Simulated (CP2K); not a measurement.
**CHAlFO+ (SMILES [O+]#[C][AlH][F]) at AM1**

Aim: the energy difference between two shapes of CHAlFO+ at AM1, from 2 runs. 

Program for the calculation: CP2K 2026.2.

2 further runs of the same task are left out: 2 set aside as unsound or not needed.

### Step 1. The system as given

CHAlFO+: 5 atoms, total charge +1, spin state singlet. As SMILES, `[O+]#[C][AlH][F]`. The shape comes from GFN2-xTB, which is rough for such elements, and wasn't checked as a minimum.

Bond lengths: O1–C2 1.103 Å, C2–Al3 2.205 Å, Al3–F4 1.616 Å, Al3–H5 1.492 Å. Angles: O1–C2–Al3 171.0°, C2–Al3–F4 96.6°, C2–Al3–H5 117.4°, F4–Al3–H5 146.0°.

### Step 2. Energy and forces at AM1

File molecule.inp:

```
&GLOBAL
  PROJECT_NAME molecule
  RUN_TYPE ENERGY_FORCE
  PRINT_LEVEL MEDIUM
&END GLOBAL
&FORCE_EVAL
  METHOD QS
  &DFT
    CHARGE 1
    &QS
      METHOD AM1
      EPS_DEFAULT 1.0E-10
      &SE
        &COULOMB
          CUTOFF [angstrom] 50
          RC_RANGE [angstrom] 0
        &END COULOMB
        &EXCHANGE
          CUTOFF [angstrom] 50
          RC_RANGE [angstrom] 0
        &END EXCHANGE
      &END SE
    &END QS
    &POISSON
      PERIODIC NONE
      POISSON_SOLVER ANALYTIC
    &END POISSON
    &SCF
      SCF_GUESS ATOMIC
      EPS_SCF 1.0E-07
      MAX_SCF 40
      &OT
        MINIMIZER CG
        PRECONDITIONER FULL_ALL
      &END OT
      &OUTER_SCF
        EPS_SCF 1.0E-07
        MAX_SCF 5
      &END OUTER_SCF
    &END SCF
    &PRINT
      &MOMENTS
        PERIODIC F
        REFERENCE COM
        MAX_MOMENT 1
      &END MOMENTS
      &MO_CUBES
        NLUMO 5
        NHOMO -1
        WRITE_CUBE F
      &END MO_CUBES
      &HIRSHFELD OFF
      &END HIRSHFELD
    &END PRINT
  &END DFT
  # structure
  &SUBSYS
    &CELL
      ABC 12.6 13.7 12.1
      PERIODIC NONE
    &END CELL
    &COORD
      O      0.875470    -1.765280     1.316800
      C      0.590070    -0.886690     0.714870
      Al    -0.292060     0.719910    -0.510680
      F     -1.742320     0.033220    -0.702740
      H      0.568840     1.898850    -0.818240
    &END COORD
    &TOPOLOGY
      &CENTER_COORDINATES
      &END CENTER_COORDINATES
    &END TOPOLOGY
  &END SUBSYS
  # extra output
  &PRINT
    &FORCES ON
    &END FORCES
  &END PRINT
&END FORCE_EVAL
```

On the command line:

```sh
$ OMP_NUM_THREADS=1 cp2k.psmp molecule.inp > molecule.out
```

The program printed:

```text
CP2K| version string:                                       CP2K version 2026.2
[...]
 GLOBAL| Method name                                                        CP2K
[...]
 GLOBAL| Run type                                                   ENERGY_FORCE
[...]
                             - Atoms:                                          5
[...]
                             - Spherical basis functions:                     17
[...]
 Number of electrons:                                                         20
[...]
     1 OT CG       0.15E+00    0.0     0.57722614       -31.6291006864 -3.16E+01
[...]
     5 OT CG       0.32E+00    0.0     0.00000003       -36.3938306784 -4.69E-13
  *** SCF run converged in     5 steps ***
  Core-core repulsion energy [eV]:                            916.18290480100325
  Core Hamiltonian energy [eV]:                             -1616.27481689833598
  Two-electron integral energy [eV]:                         -580.46916900640736
  Electronic energy [eV]:                                   -1906.50940140153966
  Total energy [eV]:                                         -990.32649660053653
  Atomic reference energy [eV]:                               993.54186928324077
  Heat of formation [kcal/mol]:                                74.14826142163497
[...]
 SE_DIPOLE| Moment [Debye]         -2.66794965      -1.68933867      -0.11539883
 SE_DIPOLE| Derivative [a.u.]       0.00000000       0.00000000       0.00000000
 *** WARNING in qs_scf_post_se.F:140 :: Printing of MO cube files not ***
 *** implemented for Semi-Empirical method.                           ***
 ENERGY| Total FORCE_EVAL ( QS ) energy [hartree]            -36.393830678402864
 FORCES| Atomic forces [hartree/bohr]
 FORCES|   Atom     x               y               z               |f|
 FORCES|      1  4.47962585E-02 -1.25448885E-01  8.73230596E-02   1.59277884E-01
 FORCES|      2 -4.50766994E-02  1.25400627E-01 -8.72909066E-02   1.59301376E-01
 FORCES|      3 -4.33423050E-02 -9.85620228E-03 -1.16995713E-02   4.59628121E-02
 FORCES|      4  5.51142874E-02  2.72513918E-02  6.67423051E-03   6.18447118E-02
 FORCES|      5 -1.14915415E-02 -1.73469317E-02  4.99318786E-03   2.13986797E-02
 FORCES| Sum     2.49800181E-16 -3.88578059E-16 -2.77555756E-16
 FORCES| Total atomic force                                       5.38915796E-16
[...]
```

Wall time 0.54 s (1 thread of Arm Neoverse V2, shared host).

### Step 3. The distorted shape, same level

File qs.inp:

```
&GLOBAL
 PROJECT_NAME qs
 RUN_TYPE ENERGY_FORCE
 PRINT_LEVEL MEDIUM
&END

&FORCE_EVAL
 METHOD QUICKSTEP
 &DFT
  CHARGE 1
  MULTIPLICITY 1
  &QS
   METHOD AM1
   EPS_DEFAULT 1.0E-10
   &SE
    &COULOMB
     CUTOFF [angstrom] 50
     RC_RANGE [angstrom] 0
    &END
    &EXCHANGE
     CUTOFF [angstrom] 50
     RC_RANGE [angstrom] 0
    &END
   &END
  &END
  &POISSON
   PERIODIC NONE
   POISSON_SOLVER ANALYTIC
  &END
  &SCF
   SCF_GUESS ATOMIC
   EPS_SCF 1.0E-07
   MAX_SCF 40
   &OT ON
    MINIMIZER CG
    PRECONDITIONER FULL_ALL
   &END
   &OUTER_SCF
    EPS_SCF 1.0E-07
    MAX_SCF 5
   &END
  &END
  &PRINT
   &MOMENTS
    PERIODIC F
    REFERENCE COM
    MAX_MOMENT 1
   &END
   &MO_CUBES
    NLUMO 5
    NHOMO -1
    WRITE_CUBE F
   &END
   &HIRSHFELD OFF
   &END
  &END
 &END
 &SUBSYS
  &CELL
   ABC [angstrom] 12.6 13.7 12.1
   PERIODIC NONE
  &END
  &COORD
   O      0.924482    -1.766873     1.242725
   C      0.612592    -0.870952     0.846105
   Al    -0.298263     0.735180    -0.456881
   F     -1.643565     0.062065    -0.771743
   H      0.496686     1.894920    -0.834102
  &END
  &TOPOLOGY
   &CENTER_COORDINATES
   &END
  &END
 &END
 &PRINT
  &FORCES ON
  &END
 &END
&END
```

On the command line:

```sh
$ OMP_NUM_THREADS=1 cp2k.psmp -i qs.inp -o qs.out
```

The program printed:

```text
CP2K| version string:                                       CP2K version 2026.2
[...]
 GLOBAL| Method name                                                        CP2K
[...]
 GLOBAL| Run type                                                   ENERGY_FORCE
[...]
                             - Atoms:                                          5
[...]
                             - Spherical basis functions:                     17
[...]
 Number of electrons:                                                         20
[...]
     1 OT CG       0.15E+00    0.0     0.59616956       -31.3409338028 -3.13E+01
[...]
     4 OT CG       0.35E+00    0.0     0.00000008       -36.3555064415 -5.18E-12
  *** SCF run converged in     4 steps ***
  Core-core repulsion energy [eV]:                            934.94316363817381
  Core Hamiltonian energy [eV]:                             -1619.11963456843205
  Two-electron integral energy [eV]:                         -610.21434029874410
  Electronic energy [eV]:                                   -1924.22680471780427
  Total energy [eV]:                                         -989.28364107963034
  Atomic reference energy [eV]:                               993.54186928324077
  Heat of formation [kcal/mol]:                                98.19708294863544
[...]
 SE_DIPOLE| Moment [Debye]         -2.22927753      -1.37921923      -0.60683846
 SE_DIPOLE| Derivative [a.u.]       0.00000000       0.00000000       0.00000000
 *** WARNING in qs_scf_post_se.F:140 :: Printing of MO cube files not ***
 *** implemented for Semi-Empirical method.                           ***
 ENERGY| Total FORCE_EVAL ( QS ) energy [hartree]            -36.355506441517385
 FORCES| Atomic forces [hartree/bohr]
 FORCES|   Atom     x               y               z               |f|
 FORCES|      1  1.37018880E-01 -3.80225198E-01  1.76280133E-01   4.40930902E-01
 FORCES|      2 -1.39068442E-01  3.81854447E-01 -1.80986118E-01   4.44869447E-01
 FORCES|      3  1.89044926E-02  1.63792489E-02 -3.52138055E-04   2.50156678E-02
 FORCES|      4 -1.20223864E-02 -6.74778866E-03 -1.19972475E-03   1.38387054E-02
 FORCES|      5 -4.83254437E-03 -1.12607088E-02  6.25784702E-03   1.37592767E-02
 FORCES| Sum    -3.33066907E-16  2.49800181E-16 -2.63677968E-16
 FORCES| Total atomic force                                       4.92808042E-16
[...]
```

Run time: 0.52 s. Hardware: 1 thread of Arm Neoverse V2, shared host.

### Step 4. Results

Level: AM1.

```
                                                  quantity          value
                                 first shape: total energy   -36.39383 Eh
    first shape: heat of formation at this unrelaxed shape  74.1 kcal/mol
                     first shape: largest force on an atom     8.192 eV/Å
                             distorted shape: total energy   -36.35551 Eh
distorted shape: heat of formation at this unrelaxed shape  98.2 kcal/mol
                 distorted shape: largest force on an atom    22.876 eV/Å
                    energy change with the atoms displaced       1.043 eV
```

In words: With the atoms displaced the energy rises by 1.04 eV (101 kJ/mol). The first shape isn't relaxed at this level, so the change isn't measured from a minimum. 
